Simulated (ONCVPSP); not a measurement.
**Pseudopotential generation for lanthanum: ONCV, PBEsol**

Task: generate the file, and judge it by its errors in other configurations, its logarithmic derivatives, its ghosts and its cutoff.

The numbers are computed with ONCVPSP 4.0.1.1 (patched build) (PBEsol, scalar-relativistic, spin-unpolarised reference atom).

## Step 1: The atom and the settings

Typed settings, in words:

```
element                 : lanthanum (La, Z = 57)
type                    : optimised norm-conserving Vanderbilt (ONCV)
frozen core             : [Kr] 4d10
valence charge          : 11
reference configuration : 5s2 5p6 5d1 6s2
partial waves           : 5s+6s: rc 2.70 bohr, ncon 4, nbas 7, qcut 5.4 1/bohr, 2 projectors; 5p: rc 2.65 bohr, ncon 3, nbas 6, qcut 5.3 1/bohr, 2 projectors, debl 3.7 Ha; 5d: rc 2.45 bohr, ncon 4, nbas 7, qcut 4.3 1/bohr, 2 projectors, debl 1.2 Ha; f scattering state at 0.4 Ha: rc 2.10 bohr, ncon 4, nbas 9, qcut 6 1/bohr, local
local potential         : the f channel
core correction         : Teter function, fcfact 5, rcfact 1.35
```

The outer shells as boxes (Hund's rule for the drawing; the calculation is spin-unpolarised):

```
[Kr] core
4d [↑↓][↑↓][↑↓][↑↓][↑↓]
5s [↑↓]
5p [↑↓][↑↓][↑↓]
5d [↑ ][  ][  ][  ][  ]
6s [↑↓]
```

The nodes and maxima of the atom's own shells, from an earlier all-electron run, set the scale for the radii.

All-electron outer shells of the reference configuration (PBEsol, scalar-relativistic, ld1.x):

```
shell  level (eV)  outermost node (bohr)  outermost maximum (bohr)
   5s      -38.95                   0.77                      1.41
   5p      -22.40                   0.83                      1.58
   4f       -4.39                      –                      0.75
   6s       -3.70                   1.86                      3.79
   5d       -3.10                   0.95                      2.21
   6p       -1.34                   2.21                      4.93
```

## Step 2: Generation

Contents of La.dat:

```
# ATOM AND REFERENCE CONFIGURATION
# atsym  z   nc   nv     iexc    psfile
  La 57.00    9    4  -116133      upf
#
#   n    l    f
    1    0    2.00
    2    0    2.00
    2    1    6.00
    3    0    2.00
    3    1    6.00
    3    2   10.00
    4    0    2.00
    4    1    6.00
    4    2   10.00
    5    0    2.00
    5    1    6.00
    5    2    1.00
    6    0    2.00
#
# PSEUDOPOTENTIAL AND OPTIMIZATION
# lmax
    3
#
#   l,   rc,      ep,       ncon, nbas, qcut
    0    2.70    0.00    4    7    5.40
    1    2.65    0.00    3    6    5.30
    2    2.45    0.00    4    7    4.30
    3    2.10    0.40    4    9    6.00
#
# LOCAL POTENTIAL
# lloc, lpopt,  rc(5),   dvloc0
    3    5    2.10    0.00
#
# VANDERBILT-KLEINMAN-BYLANDER PROJECTORs
# l, nproj, debl
    0    2    2.40
    1    2    3.70
    2    2    1.20
    3    0    2.30
#
# MODEL CORE CHARGE
# icmod, fcfact, rcfact
    3    5.00    1.35
#
# LOG DERIVATIVE ANALYSIS
# epsh1, epsh2, depsh
   -3.00    5.00    0.02
#
# OUTPUT GRID
# rlmax, drl
    6.00    0.01
#
# TEST CONFIGURATIONS
# ncnf
    4
# nvcnf
#   n    l    f
    4
    5    0    2.00
    5    1    6.00
    5    2    1.00
    6    0    1.00
#
    4
    5    0    2.00
    5    1    6.00
    5    2    1.00
    6    0    0.00
#
    4
    5    0    2.00
    5    1    6.00
    5    2    0.00
    6    0    0.00
#
    5
    5    0    2.00
    5    1    6.00
    5    2    1.00
    6    0    0.00
    6    1    2.00
#
```

Run with:

```console
$ oncvpsp.x < La.dat > La.out
```

Output in La.out (without the consistency checks and plot data):

```text
ONCVPSP  (Optimized Norm-Conservinng Vanderbilt PSeudopotential)
scalar-relativistic version 4.0.1.1, modified

#   n    l    f        energy (Ha)
    1    0    2.00    -1.4234712E+03
    2    0    2.00    -2.2661390E+02
    2    1    6.00    -2.0313106E+02
    3    0    2.00    -4.8462312E+01
    3    1    6.00    -4.0964817E+01
    3    2   10.00    -3.0187043E+01
    4    0    2.00    -9.7797262E+00
    4    1    6.00    -7.3411762E+00
    4    2   10.00    -3.8134815E+00
    5    0    2.00    -1.4313161E+00
    5    1    6.00    -8.2316012E-01
    5    2    1.00    -1.1402178E-01
    6    0    2.00    -1.3616429E-01

Reference configufation results
  iterations    25
  all-electron total energy (Ha)   -8.49000440D+03

Begin loop to  construct optimized pseudo wave functions
and semi-local pseudopoentials for all angular momenta

Calculating optimized projector #   1

 for l=   0

    Fraction of norm inside rc  0.973005
    Optimizing pswf for qcut=   5.40 a_B^-1,  ecut=  14.57 Ha
    Residual kinetic energy error=  8.06D-08 Ha

    Energy error per electron        Cutoff
         Ha          eV             Ha
         0.01000     0.27211        5.61
         0.00100     0.02721        8.16
         0.00010     0.00272       10.10
         0.00001     0.00027       11.51

Calculating optimized projector #   2

 for l=   0

    Fraction of norm inside rc  0.097932
    Optimizing pswf for qcut=   5.40 a_B^-1,  ecut=  14.57 Ha
    Residual kinetic energy error=  8.91D-08 Ha

    Energy error per electron        Cutoff
         Ha          eV             Ha
         0.01000     0.27211        3.79
         0.00100     0.02721        7.71
         0.00010     0.00272       10.04
         0.00001     0.00027       11.72

   Wellstate for l =  1  n =  8
     eigenvalue =   2.8768
     asymptotic potential =   3.3768
     half-point radius =  4.4089

Calculating optimized projector #   1

 for l=   1

    Fraction of norm inside rc  0.905684
    Optimizing pswf for qcut=   5.31 a_B^-1,  ecut=  14.08 Ha
    Residual kinetic energy error=  4.78D-07 Ha

    Energy error per electron        Cutoff
         Ha          eV             Ha
         0.01000     0.27211        3.59
         0.00100     0.02721        5.37
         0.00010     0.00272        9.37
         0.00001     0.00027       11.33

Calculating optimized projector #   2

 for l=   1

    Fraction of norm inside rc  0.176792
    Optimizing pswf for qcut=   5.31 a_B^-1,  ecut=  14.08 Ha
    Residual kinetic energy error=  1.47D-05 Ha

    Energy error per electron        Cutoff
         Ha          eV             Ha
         0.01000     0.27211        5.84
         0.00100     0.02721        8.61
         0.00010     0.00272       10.12
         0.00001     0.00027       20.35

   Wellstate for l =  2  n =  7
     eigenvalue =   1.0860
     asymptotic potential =   1.5860
     half-point radius =  5.9294

Calculating optimized projector #   1

 for l=   2

    Fraction of norm inside rc  0.400406
    Optimizing pswf for qcut=   4.31 a_B^-1,  ecut=   9.27 Ha
    Residual kinetic energy error=  2.38D-06 Ha

    Energy error per electron        Cutoff
         Ha          eV             Ha
         0.01000     0.27211        4.16
         0.00100     0.02721        5.78
         0.00010     0.00272        7.04
         0.00001     0.00027        8.51

Calculating optimized projector #   2

 for l=   2

    Fraction of norm inside rc  0.124772
    Optimizing pswf for qcut=   4.31 a_B^-1,  ecut=   9.27 Ha
    Residual kinetic energy error=  1.16D-05 Ha

    Energy error per electron        Cutoff
         Ha          eV             Ha
         0.01000     0.27211        4.99
         0.00100     0.02721        6.58
         0.00010     0.00272        7.93
         0.00001     0.00027       10.32

WARNING wellstate: localized bound state found for n= 4 l= 3
WARNING this state with energy -0.16127529
WARNING will be used for the first projector

Calculating optimized projector #   1

 for l=   3

    Fraction of norm inside rc  0.908161
    Optimizing pswf for qcut=   6.01 a_B^-1,  ecut=  18.04 Ha
    Residual kinetic energy error=  1.23D-02 Ha

    Energy error per electron        Cutoff
         Ha          eV             Ha
         0.01000     0.27211       19.37
         0.00100     0.02721       72.55
         0.00010     0.00272       84.42
         0.00001     0.00027      126.88

Construct Vanderbilt / Kleinmman-Bylander projectors

B matrix Hermiticity error, ll=   0
   1   2    8.5308E-05

  Orthonormal projector coefficients  7.5029E+00 -4.2915E+00

B matrix Hermiticity error, ll=   1
   1   2    2.7098E-04

  Orthonormal projector coefficients -6.7920E+00  6.6933E+00

B matrix Hermiticity error, ll=   2
   1   2   -6.1560E-05

  Orthonormal projector coefficients  5.3893E+00 -3.1951E+00

Model core correction analysis
  based on d2Exc/dn_idn_j

d2excae - all-electron derivatives

   -2.564352D-02   -2.237862D-02   -9.092977D-03   -1.748658D-03
   -2.237870D-02   -2.225854D-02   -1.253267D-02   -2.804633D-03
   -9.092905D-03   -1.253241D-02   -1.752650D-02   -1.362842D-02
   -1.748575D-03   -2.804297D-03   -1.362363D-02   -2.344194D-02

d2excps - pseudofunction derivatives with no core correction

   -3.462220D-02   -2.694024D-02   -1.010015D-02   -2.685954D-03
   -2.694100D-02   -2.514868D-02   -1.324636D-02   -3.298700D-03
   -1.010024D-02   -1.324609D-02   -1.769060D-02   -1.372335D-02
   -2.686246D-03   -3.298402D-03   -1.371857D-02   -2.352606D-02

rms 2nd derivative error    2.914816E-03

rmatch, rhocmatch    1.2148    3.2420

Teter function model core charge with specified parameters

d2excps - pseudofunction derivatives with core correction

   -2.305750D-02   -2.048828D-02   -8.939435D-03   -1.699039D-03
   -2.048817D-02   -2.099829D-02   -1.248860D-02   -2.779445D-03
   -8.939264D-03   -1.248829D-02   -1.760510D-02   -1.363810D-02
   -1.698927D-03   -2.779101D-03   -1.363333D-02   -2.343821D-02

rms 2nd derivative error    9.838322E-04

Pseudoatom total energy  -32.118551

Diagnostic tests using Vanderbilt-Kleinman-Bylander pseudopotentials
  1 or more projectors used as specified by nproj input data

   l    rcore       rmatch      e in        delta e   norm test  slope test

   0   2.7078737   2.7900906  -1.4313161   0.0000004   1.0001334   1.0001253
   0   2.7078737   2.7900906  -0.1361643   0.0000006   1.0000131   1.0000102

   1   2.6597111   2.7404657  -0.8231601  -0.0000006   0.9997798   0.9997815
   1   2.6597111   2.7404657   2.8768399   0.0000168   1.0001486   1.0001486

   2   2.4607116   2.5354241  -0.1140218   0.0000006   1.0000308   1.0000333
   2   2.4607116   2.5354241   1.0859782   0.0000013   1.0001718   1.0001718

   3   2.1062660   2.1702168  -0.1612753  -0.0000002   0.9999996   1.0000021

 Testing for bound ghosts
   n   l    E NL Schr. Eq   E Basis Diag.   E Cutoff

       0                       -5.795487     26.07  WARNING - GHOST(-)
   1   0       -1.431316       -1.419302     26.07
   2   0       -0.136164       -0.125937     26.07

       1                       -1.237734     22.07  WARNING - GHOST(-)
   2   1       -0.823161       -0.799191     22.07

   3   2       -0.114021       -0.106428     42.48

 Testing for highly-localized positive-energy ghosts
       l    <radius>/rc     E Basis Diag.   E Cutoff

Test configuration 0

   n   l     f        eae           eps        diff
   1   0  2.0000-1423.47120850
   2   0  2.0000 -226.61389633
   2   1  6.0000 -203.13106047
   3   0  2.0000  -48.46231154
   3   1  6.0000  -40.96481728
   3   2 10.0000  -30.18704293
   4   0  2.0000   -9.77972624
   4   1  6.0000   -7.34117624
   4   2 10.0000   -3.81348155
   5   0  2.0000   -1.43131611   -1.43131574    3.64D-07
   5   1  6.0000   -0.82316012   -0.82316067   -5.53D-07
   5   2  1.0000   -0.11402178   -0.11402116    6.25D-07
   6   0  2.0000   -0.13616429   -0.13616370    5.94D-07

    Total energies and differences
      AE_ref= -8.49000440D+03  AE_tst= -8.49000440D+03  dif=  0.00D+00
      PS_ref= -3.21185512D+01  PS_tst= -3.21185512D+01  dif=  1.42D-14
      PSP excitation error= -1.42D-14

Test configuration 1

   n   l     f        eae           eps        diff
   1   0  2.0000-1423.68818955
   2   0  2.0000 -226.83009666
   2   1  6.0000 -203.34729219
   3   0  2.0000  -48.67852976
   3   1  6.0000  -41.18103484
   3   2 10.0000  -30.40322640
   4   0  2.0000   -9.99566334
   4   1  6.0000   -7.55704826
   4   2 10.0000   -4.02918585
   5   0  2.0000   -1.64585206   -1.64629185   -4.40D-04
   5   1  6.0000   -1.03697154   -1.03697079    7.44D-07
   5   2  1.0000   -0.31344216   -0.31326248    1.80D-04
   6   0  1.0000   -0.30768502   -0.30774521   -6.02D-05

    Total energies and differences
      AE_ref= -8.49000440D+03  AE_tst= -8.48978392D+03  dif=  2.20D-01
      PS_ref= -3.21185512D+01  PS_tst= -3.18980104D+01  dif=  2.21D-01
      PSP excitation error= -6.01D-05

Test configuration 2

   n   l     f        eae           eps        diff
   1   0  2.0000-1423.94212535
   2   0  2.0000 -227.08295197
   2   1  6.0000 -203.60018336
   3   0  2.0000  -48.93130754
   3   1  6.0000  -41.43381071
   3   2 10.0000  -30.65597537
   4   0  2.0000  -10.24775846
   4   1  6.0000   -7.80901341
   4   2 10.0000   -4.28084273
   5   0  2.0000   -1.89461073   -1.89605072   -1.44D-03
   5   1  6.0000   -1.28345931   -1.28384053   -3.81D-04
   5   2  1.0000   -0.53877599   -0.53853417    2.42D-04

    Total energies and differences
      AE_ref= -8.49000440D+03  AE_tst= -8.48938526D+03  dif=  6.19D-01
      PS_ref= -3.21185512D+01  PS_tst= -3.14991637D+01  dif=  6.19D-01
      PSP excitation error= -2.50D-04

Test configuration 3

   n   l     f        eae           eps        diff
   1   0  2.0000-1424.33436387
   2   0  2.0000 -227.47919447
   2   1  6.0000 -203.99620033
   3   0  2.0000  -49.32533075
   3   1  6.0000  -41.82783096
   3   2 10.0000  -31.05055195
   4   0  2.0000  -10.63779778
   4   1  6.0000   -8.19867327
   4   2 10.0000   -4.66989787
   5   0  2.0000   -2.26795020   -2.27203945   -4.09D-03
   5   1  6.0000   -1.64508459   -1.64965722   -4.57D-03

    Total energies and differences
      AE_ref= -8.49000440D+03  AE_tst= -8.48869041D+03  dif=  1.31D+00
      PS_ref= -3.21185512D+01  PS_tst= -3.08027368D+01  dif=  1.32D+00
      PSP excitation error= -1.83D-03

Test configuration 4

   n   l     f        eae           eps        diff
   1   0  2.0000-1423.55178889
   2   0  2.0000 -226.69411763
   2   1  6.0000 -203.21120712
   3   0  2.0000  -48.54287115
   3   1  6.0000  -41.04536223
   3   2 10.0000  -30.26755568
   4   0  2.0000   -9.86015044
   4   1  6.0000   -7.42151878
   4   2 10.0000   -3.89364510
   5   0  2.0000   -1.51062302   -1.52018133   -9.56D-03
   5   1  6.0000   -0.90085344   -0.91034095   -9.49D-03
   5   2  1.0000   -0.17492477   -0.18251264   -7.59D-03
   6   1  2.0000   -0.08391157   -0.08260549    1.31D-03

    Total energies and differences
      AE_ref= -8.49000440D+03  AE_tst= -8.48982441D+03  dif=  1.80D-01
      PS_ref= -3.21185512D+01  PS_tst= -3.19283968D+01  dif=  1.90D-01
      PSP excitation error= -1.02D-02
```

Wall time 6.4 s (1 thread of Neoverse-V1, shared host).

The projector energies used in the f channel were -0.161 Ha; the program set a typed value aside.

Partial waves on a coarse radial grid (AE all-electron, PS pseudo):

| r (bohr) | 5s AE | 5s PS | 5p AE | 5p PS |
| --- | --- | --- | --- | --- |
| 0.135 | 0.0835 | 0.0894 | 0.1327 | 0.0147 |
| 0.270 | 0.2272 | 0.1828 | 0.1883 | 0.0578 |
| 0.405 | -0.3351 | 0.2827 | -0.2647 | 0.1261 |
| 0.540 | -0.5121 | 0.3891 | -0.4523 | 0.2150 |
| 0.675 | -0.2778 | 0.4987 | -0.3228 | 0.3181 |
| 0.810 | 0.1089 | 0.6057 | -0.0417 | 0.4279 |
| 0.945 | 0.4690 | 0.7025 | 0.2577 | 0.5362 |
| 1.080 | 0.7308 | 0.7813 | 0.5089 | 0.6352 |
| 1.215 | 0.8852 | 0.8356 | 0.6903 | 0.7178 |
| 1.350 | 0.9490 | 0.8615 | 0.8032 | 0.7786 |
| 1.485 | 0.9457 | 0.8582 | 0.8579 | 0.8148 |
| 1.620 | 0.8977 | 0.8281 | 0.8674 | 0.8256 |
| 1.755 | 0.8234 | 0.7759 | 0.8445 | 0.8129 |
| 1.890 | 0.7362 | 0.7080 | 0.7999 | 0.7800 |
| 2.025 | 0.6456 | 0.6311 | 0.7422 | 0.7317 |
| 2.160 | 0.5576 | 0.5514 | 0.6777 | 0.6734 |
| 2.295 | 0.4760 | 0.4739 | 0.6112 | 0.6100 |
| 2.430 | 0.4024 | 0.4019 | 0.5458 | 0.5457 |
| 2.565 | 0.3375 | 0.3375 | 0.4835 | 0.4836 |
| 2.700 | 0.2814 | 0.2813 | 0.4256 | 0.4257 |
| 2.835 | 0.2334 | 0.2333 | 0.3727 | 0.3728 |
| 2.970 | 0.1927 | 0.1927 | 0.3251 | 0.3251 |
| 3.105 | 0.1586 | 0.1586 | 0.2825 | 0.2826 |
| 3.240 | 0.1301 | 0.1301 | 0.2448 | 0.2449 |
| 3.375 | 0.1065 | 0.1065 | 0.2117 | 0.2117 |
| 3.510 | 0.0870 | 0.0870 | 0.1827 | 0.1827 |

Densities times 4π (e/bohr³); a dash where the program caps the true core:

```
r (bohr)  pseudo valence  true core  model core
   0.135           1.026          –       15.87
   0.405           1.655          –       13.35
   0.675           2.555          –       9.402
   0.945            3.19          –       5.467
   1.215           3.188      3.241       2.564
   1.485           2.598       0.57      0.9306
   1.755           1.782     0.1008      0.2414
   2.025           1.073    0.01817     0.03732
   2.295          0.6028   0.003337    0.001713
   2.565          0.3399  0.0006222   0.0001596
   2.835          0.2047  0.0001178   0.0002843
   3.105          0.1346  2.262e-05   3.721e-05
   3.375         0.09572  4.393e-06   4.622e-06
```

## Step 3: Transferability, from the output's test configurations

The tests as a table, with energies relative to 5s2 5p6 5d1 6s2.

```tsv
valence configuration	charge	ΔE all-electron (eV)	error AE − PS (meV)
5s2 5p6 5d1 6s1	+1	6.000	-1.6
5s2 5p6 5d1 6s0	+2	16.848	-6.8
5s2 5p6 5d0 6s0	+3	35.755	-50
5s2 5p6 5d1 6s0 6p2	0	4.897	-278
```

## Step 4: Logarithmic derivatives

Taken from the files of the generation run. The phase is arctan(r·R′/R) of the radial function R, unwrapped, with energies in Ha. A pole is an energy at which the radial function vanishes at the test radius. The pseudo phase is shifted by a multiple of π to meet the all-electron one at the reference energy. Levels narrower than the energy grid can be missing from the poles. The last column is the largest difference on the grid between −0.5 and +0.5 Ha.

| channel | radius (bohr) | reference (Ha) | poles AE | poles PS | window around the reference with phases within 0.05 rad (Ha) | largest difference near zero (rad) |
| --- | --- | --- | --- | --- | --- | --- |
| s | 2.74 | -0.14 | -1.32, 2.13 | -1.32, 1.94, 3.79 | below 2.3 | 0.002 |
| p | 2.69 | -0.82 | -0.58, 3.02 | -1.37, -0.55, 3.02 | -0.9 to -0.1 | 0.105 |
| d | 2.49 | -0.11 | 0.83 | 0.83, 3.69 | below 2.3 | 0.000 |
| f | 2.13 | -0.16 | 0.01, 3.58 | 0.07 | -0.2 to 0.0 | 0.366 |

Phases (rad) along the scan:

```csv
E (Ha),f AE,f PS,p AE,p PS
-2.98,1.343,1.379,1.364,4.499
-2.54,1.320,1.365,1.334,4.462
-2.10,1.290,1.347,1.284,4.394
-1.66,1.246,1.321,1.179,4.145
-1.22,1.172,1.278,0.698,1.103
-0.78,0.999,1.175,-1.372,-1.371
-0.34,-0.182,0.184,-1.692,-1.662
0.10,-1.680,-1.588,-1.882,-1.817
0.54,-2.023,-1.728,-2.297,-2.099
0.98,-2.600,-1.797,-3.716,-3.310
1.42,-3.737,-1.858,-4.366,-4.311
1.86,-4.287,-1.932,-4.545,-4.534
2.30,-4.489,-2.038,-4.630,-4.627
2.74,-4.594,-2.222,-4.684,-4.684
3.18,-4.663,-2.600,-4.728,-4.728
3.62,-4.718,-3.325,-4.772,-4.769
4.06,-4.769,-3.974,-4.825,-4.816
4.50,-4.827,-4.288,-4.913,-4.885
4.94,-4.909,-4.447,-5.147,-5.028
```

## Step 5: Plane-wave cutoff and ghosts

From the same output: the cutoffs (Ha) at which the residual kinetic energy of the hardest occupied pseudo-wave falls to 1 and 0.1 mHa per electron are 8.2 Ha and 10 Ha.

The program's own ghost test: GHOST(-) flagged for s at -157.7 eV, p at -33.7 eV; no localised positive-energy state flagged.

Cutoff (Ha) at which the first wave of each channel reaches a given error (Ha per electron):

| error | s | p | d | f |
| --- | --- | --- | --- | --- |
| 1.0e-02 | 5.6 | 3.6 | 4.2 | 19.4 |
| 3.2e-03 | 7.0 | 4.2 | 5.0 | 42.4 |
| 1.0e-03 | 8.2 | 5.4 | 5.8 | 72.5 |
| 3.2e-04 | 9.1 | 8.1 | 6.4 | 78.8 |
| 1.0e-04 | 10.1 | 9.4 | 7.0 | 84.4 |
| 3.2e-05 | 10.8 | 10.5 | 7.7 | 103.0 |
| 1.0e-05 | 11.5 | 11.3 | 8.5 | 126.9 |

## Step 6: Results

| quantity | value |
| --- | --- |
| cutoffs for 1 and 0.1 mHa per electron, occupied waves | 8.2 Ha and 10 Ha |
| bound ghosts | s at -157.70 eV, p at -33.68 eV |
| GHOST(+) flags | none at low energy |
| largest test error (AE − PS) | -278 meV, for 5s2 5p6 5d1 6s0 6p2 |
| largest phase difference near zero energy, channels read | 0.366 rad |
| rms error of d²Exc/dn², without and with the model core | 2.91 and 0.98 mHa |
| projector energies reset by the program | f: -0.161 Ha |

What this shows: It has a bound ghost (s, p), a state that the atom doesn't have, and that rules the file out. By total energies transferability is poor: the largest error is 278 meV on 4.9 eV, for 5s2 5p6 5d1 6s0 6p2. By its cutoff, 8.2 Ha for the looser tolerance, it is soft on the atom. That counts occupied waves only; other projectors can need more. Of the channels read, f scatters worst near zero energy, by up to 0.37 rad (at the energies tabulated). These are tests on the free atom; a crystal test is still owed.
